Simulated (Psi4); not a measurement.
# C2H2BF (SMILES C#CBF): levels of theory compared

Aim: a comparison of 3 runs (DSD-PBEP86/6-311+G**, TPSSh/6-311+G**, MP3/6-311+G**) of C2H2BF. 

The results are computed with Psi4 1.11.

1 further run of the same task is left out (set aside as unsound or not needed).

### Step 1. Starting point

C2H2BF: 6 atoms, total charge 0, spin state singlet. SMILES: `C#CBF`. One bond was lengthened or shortened from a relaxed shape.

Bond lengths: C1–C2 1.206 Å, C2–B3 1.520 Å, B3–F4 1.519 Å, C1–H5 1.066 Å, B3–H6 1.195 Å. Angles: C1–C2–B3 177.2°, C2–B3–F4 119.6°, C2–C1–H5 179.5°, C2–B3–H6 122.2°, F4–B3–H6 118.2°.

### Step 2. The energy at DSD-PBEP86/6-311+G(d,p) (density fitting for correlation) (run 1)

Input file input.json:

```json
{
 "schema_name": "qcschema_input",
 "schema_version": 1,
 "molecule": {
  "schema_name": "qcschema_molecule",
  "schema_version": 2,
  "symbols": ["C", "C", "B", "F", "H", "H"],
  "geometry": [-0.05089788, 2.23904389, -2.332077, -0.00932391, 0.79151368, -0.57217506, 0.03810822, -0.92246792, 1.73140109, 0.12264323, -3.76886978, 1.37761034, -0.0873696, 3.50534936, -3.89884893, 0.01108513, -0.10931877, 3.83768983],
  "molecular_charge": 0,
  "molecular_multiplicity": 1,
  "fix_symmetry": "c1"
 },
 "driver": "energy",
 "model": {
  "method": "dsd-pbep86",
  "basis": "6-311+G**"
 },
 "keywords": {
  "reference": "rks",
  "puream": true,
  "e_convergence": 1e-09,
  "d_convergence": 1e-08,
  "scf_type": "pk",
  "dft_radial_points": 99,
  "dft_spherical_points": 590,
  "num_frozen_docc": 4
 }
}
```

On the command line:

```sh
psi4 --qcschema input.json -n 1 --memory 1600MB
```

stdout:

```text
[...]
  Running in c1 symmetry.
[...]
  Nuclear repulsion =   78.967942864127366
[...]
  Multiplicity = 1
[...]
  Nalpha       = 14
  Nbeta        = 14
[...]
    Number of basis functions: 100
[...]
   @RKS iter   1:  -201.35436744160540   -1.26219e+00   4.85986e-03 ADIIS/DIIS
[...]
   @RKS iter  12:  -201.45855882592988   -9.72022e-12   5.29162e-09 DIIS
[...]
    Orbital Energies [Eh]
    ---------------------
    Doubly Occupied:
       1A    -25.716798     2A    -10.905391     3A    -10.876363
       4A     -7.412847     5A     -1.416779     6A     -0.970135
       7A     -0.745826     8A     -0.675222     9A     -0.603041
      10A     -0.580511    11A     -0.556094    12A     -0.493465
      13A     -0.406848    14A     -0.396951
[...]
  @RKS Final Energy:  -201.45855882592988
   => Energetics <=
    Nuclear Repulsion Energy =             78.9679428641273660
    One-Electron Energy =                -432.0527505233493457
    Two-Electron Energy =                 159.0184709308431650
    DFT Exchange-Correlation Energy =      -7.3922220975510919
    Empirical Dispersion Energy =           0.0000000000000000
    VV10 Nonlocal Energy =                  0.0000000000000000
    Total Energy =                       -201.4585588259298845
[...]
 Multipole Moments:
 ------------------------------------------------------------------------------------
     Multipole            Electronic (a.u.)      Nuclear  (a.u.)        Total (a.u.)
 ------------------------------------------------------------------------------------
 L = 1.  Multiply by 2.5417464519 to convert [e a0] to [Debye]
 Dipole X            :          0.0843692           -0.1178924           -0.0335231
 Dipole Y            :         -2.8874553            4.0229306            1.1354753
 Dipole Z            :          1.3044674           -1.5896500           -0.2851827
 Magnitude           :                                                    1.1712203
[...]
```

The result, in JSON:

```text
{
 "driver": "energy",
 "model": {
  "method": "dsd-pbep86",
  "basis": "6-311+G**"
 },
 "success": true,
 "return_result": -201.75457544632755,
 "properties": {
  "calcinfo_nbasis": 100,
  "calcinfo_nmo": 100,
  "calcinfo_nalpha": 14,
  "calcinfo_nbeta": 14,
  "calcinfo_natom": 6,
  "nuclear_repulsion_energy": 78.96794286412737,
  "return_energy": -201.75457544632755,
  "scf_one_electron_energy": -432.05275052334935,
  "scf_two_electron_energy": 159.01847093084316,
  "scf_xc_energy": -7.392222097551092,
  "scf_dipole_moment": [-0.03352312161601852, 1.1354752593608102, -0.28518267648855566],
  "scf_total_energy": -201.45855882592988,
  "scf_iterations": 12
 }
}
```

It took 10 s on 1 thread of AMD EPYC 9R45 (Zen 5), shared host; peak memory 0.68 GiB.

### Step 3. Energy and gradient at TPSSh/6-311+G(d,p) (run 2)

Input file c2h2bf.inp:

```
memory 1.6 GB

molecule {
  0 1
  C     -0.026934     1.184851    -1.234082
  C     -0.004934     0.418851    -0.302782
  B      0.020166    -0.488149     0.916218
  F      0.064900    -1.994400     0.729000
  H     -0.046234     1.854951    -2.063182
  H      0.005866    -0.057849     2.030818
  units angstrom
  symmetry c1
  no_reorient
  no_com
}

set {
  basis 6-311+G**
  puream true
  e_convergence 1e-09
  d_convergence 1e-08
  scf_type pk
  dft_radial_points 99
  dft_spherical_points 590
}

E, wfn = gradient('tpssh', return_wfn=True)
oeprop(wfn, 'DIPOLE', 'QUADRUPOLE', 'WIBERG_LOWDIN_INDICES', title='TPSSH')
print_variables()
```

On the command line:

```sh
psi4 c2h2bf.inp c2h2bf.out -n 1
```

c2h2bf.out:

```text
[...]
  Running in c1 symmetry.
[...]
  Nuclear repulsion =   78.967942822997529
[...]
  Multiplicity = 1
[...]
  Nalpha       = 14
  Nbeta        = 14
[...]
    Number of basis functions: 100
[...]
   @RKS iter   1:  -201.88625080343013   -7.47833e-01   7.07678e-03 DIIS/ADIIS
[...]
   @RKS iter  11:  -202.13715323871892   -9.20863e-12   6.41141e-09 DIIS
[...]
  @RKS Final Energy:  -202.13715323871892
   => Energetics <=
    Nuclear Repulsion Energy =             78.9679428229975287
    One-Electron Energy =                -432.2548991976788102
    Two-Electron Energy =                 174.6787502884678247
    DFT Exchange-Correlation Energy =     -23.5289471525054701
    Empirical Dispersion Energy =           0.0000000000000000
    VV10 Nonlocal Energy =                  0.0000000000000000
    Total Energy =                       -202.1371532387189234
[...]
  -Total Gradient:
     Atom            X                  Y                   Z
    ------   -----------------  -----------------  -----------------
       1        0.000242092394    -0.008432535370     0.010027205580
       2       -0.000523101452     0.018606220248    -0.013741793305
       3       -0.001919510570     0.064241677819     0.010690107041
       4        0.002448082157    -0.082472648739    -0.009608329805
       5       -0.000012256959     0.000238475268    -0.000515407836
       6       -0.000235971613     0.007841572889     0.003144227331
[...]
 Multipole Moments:
 ------------------------------------------------------------------------------------
     Multipole            Electronic (a.u.)      Nuclear  (a.u.)        Total (a.u.)
 ------------------------------------------------------------------------------------
 L = 1.  Multiply by 2.5417464519 to convert [e a0] to [Debye]
 Dipole X            :         -0.8869126            0.8567149           -0.0301977
 Dipole Y            :         17.9789899          -16.9527917            1.0261983
 Dipole Z            :         -3.9025261            3.5688272           -0.3336990
 Magnitude           :                                                    1.0795137
 L = 2.  Multiply by 1.3450342976 to convert [e a0^2] to [Debye ang]
 Quadrupole XX       :        -16.9644326            0.1664549          -16.7979777
 Quadrupole XY       :          5.4567630           -5.3713335            0.0854295
[...]
```

It took 30 s on 1 thread of AMD EPYC 9R45 (Zen 5), shared host; peak memory 0.75 GiB.

### Step 4. The energy at MP3/6-311+G(d,p) (run 3)

Input file input.json:

```json
{
  "schema_name": "qcschema_input",
  "schema_version": 1,
  "molecule": {
    "schema_name": "qcschema_molecule",
    "schema_version": 2,
    "symbols": ["C", "C", "B", "F", "H", "H"],
    "geometry": [-0.05089788, 2.23904389, -2.332077, -0.00932391, 0.79151368, -0.57217506, 0.03810822, -0.92246792, 1.73140109, 0.12264323, -3.76886978, 1.37761034, -0.0873696, 3.50534936, -3.89884893, 0.01108513, -0.10931877, 3.83768983],
    "molecular_charge": 0,
    "molecular_multiplicity": 1,
    "fix_symmetry": "c1",
    "fix_com": true,
    "fix_orientation": true
  },
  "driver": "energy",
  "model": {
    "method": "mp3",
    "basis": "6-311+G**"
  },
  "keywords": {
    "puream": true,
    "e_convergence": 1e-09,
    "d_convergence": 1e-08,
    "scf_type": "pk",
    "num_frozen_docc": 4,
    "mp_type": "conv"
  }
}
```

On the command line:

```sh
psi4 --qcschema input.json -n 1 --memory 1600MB
```

stdout:

```text
[...]
  Running in c1 symmetry.
[...]
  Nuclear repulsion =   78.967942864127366
[...]
  Multiplicity = 1
[...]
  Nalpha       = 14
  Nbeta        = 14
[...]
    Number of basis functions: 100
[...]
   @RHF iter   1:  -200.96791770104483   -1.47568e+00   4.25057e-03 DIIS/ADIIS
[...]
   @RHF iter  13:  -201.04941602272569   -1.16529e-12   2.17431e-09 DIIS
[...]
    Orbital Energies [Eh]
    ---------------------
    Doubly Occupied:
       1A    -26.277839     2A    -11.278094     3A    -11.246188
       4A     -7.719213     5A     -1.546580     6A     -1.059355
       7A     -0.812708     8A     -0.737690     9A     -0.667103
      10A     -0.644767    11A     -0.625545    12A     -0.551057
      13A     -0.438604    14A     -0.430468
[...]
  @RHF Final Energy:  -201.04941602272569
   => Energetics <=
    Nuclear Repulsion Energy =             78.9679428641273660
    One-Electron Energy =                -431.9642942863971484
    Two-Electron Energy =                 151.9469353995440599
    Total Energy =                       -201.0494160227256941
[...]
 Multipole Moments:
 ------------------------------------------------------------------------------------
     Multipole            Electronic (a.u.)      Nuclear  (a.u.)        Total (a.u.)
 ------------------------------------------------------------------------------------
 L = 1.  Multiply by 2.5417464519 to convert [e a0] to [Debye]
 Dipole X            :         -0.8913410            0.8567150           -0.0346261
 Dipole Y            :         18.1243468          -16.9527916            1.1715551
 Dipole Z            :         -3.8370385            3.5688271           -0.2682114
 Magnitude           :                                                    1.2023634
[...]
	SCS-MP2 Total Energy (a.u.)        :  -201.59360315362122
	SOS-MP2 Total Energy (a.u.)        :  -201.58777625701856
[...]
	SOS-PI-MP2 Total Energy (a.u.)     :  -201.62918858273338
[...]
	MP2 Total Energy (a.u.)            :  -201.60525694682653
[...]
	SCS-MP3 Total Energy (a.u.)        :  -201.59498947054584
[...]
	MP3 Total Energy (a.u.)            :  -201.61080221452505
[...]
```

The result, in JSON:

```text
{
 "driver": "energy",
 "model": {
  "method": "mp3",
  "basis": "6-311+G**"
 },
 "success": true,
 "return_result": -201.61080221452505,
 "properties": {
  "calcinfo_nbasis": 100,
  "calcinfo_nmo": 100,
  "calcinfo_nalpha": 14,
  "calcinfo_nbeta": 14,
  "calcinfo_natom": 6,
  "nuclear_repulsion_energy": 78.96794286412737,
  "return_energy": -201.61080221452505,
  "scf_one_electron_energy": -431.96429428639715,
  "scf_two_electron_energy": 151.94693539954406,
  "scf_dipole_moment": [-0.03462605947814423, 1.1715551484387632, -0.268211413536382],
  "scf_total_energy": -201.0494160227257,
  "scf_iterations": 13,
  "mp2_same_spin_correlation_energy": -0.14171766695249055,
  "mp2_opposite_spin_correlation_energy": -0.4141232571483534,
  "mp2_singles_energy": 0.0,
  "mp2_doubles_energy": -0.555840924100844,
  "mp2_correlation_energy": -0.5558409241008349,
  "mp2_total_energy": -201.60525694682653
 }
}
```

Wall time 7.8 s (1 thread of AMD EPYC 9R45 (Zen 5), shared host); peak memory 1 GiB.

### Step 5. The series

```
run                                                   level      task  fitting correlation  energy (Eh)  HOMO energy (eV)  LUMO energy (eV)  HOMO–LUMO gap (eV)  wall time
  1  DSD-PBEP86/6-311+G** (density fitting for correlation)    energy      density fitting  -201.754575            -10.80             -0.35               10.45       10 s
  2                                         TPSSh/6-311+G**  gradient                    –  -202.137153             -8.22             -2.89                5.33       30 s
  3                                           MP3/6-311+G**    energy                 none  -201.610802            -11.71              0.99               12.70      7.8 s
```

### Step 6. What came out

| quantity | value |
| --- | --- |
| run 3: total energy | -201.61080 Eh |
| run 3: HOMO energy (Hartree–Fock orbitals) | -11.71 eV |
| run 3: LUMO energy (Hartree–Fock orbitals) | 0.99 eV |
| run 3: HOMO–LUMO gap (Hartree–Fock orbitals) | 12.70 eV |
| run 3: correlation energy (4 core orbitals frozen) | -561.4 mEh |

Totals of different functionals can't be ranked against each other. All runs together took 48 s, the longest 30 s.
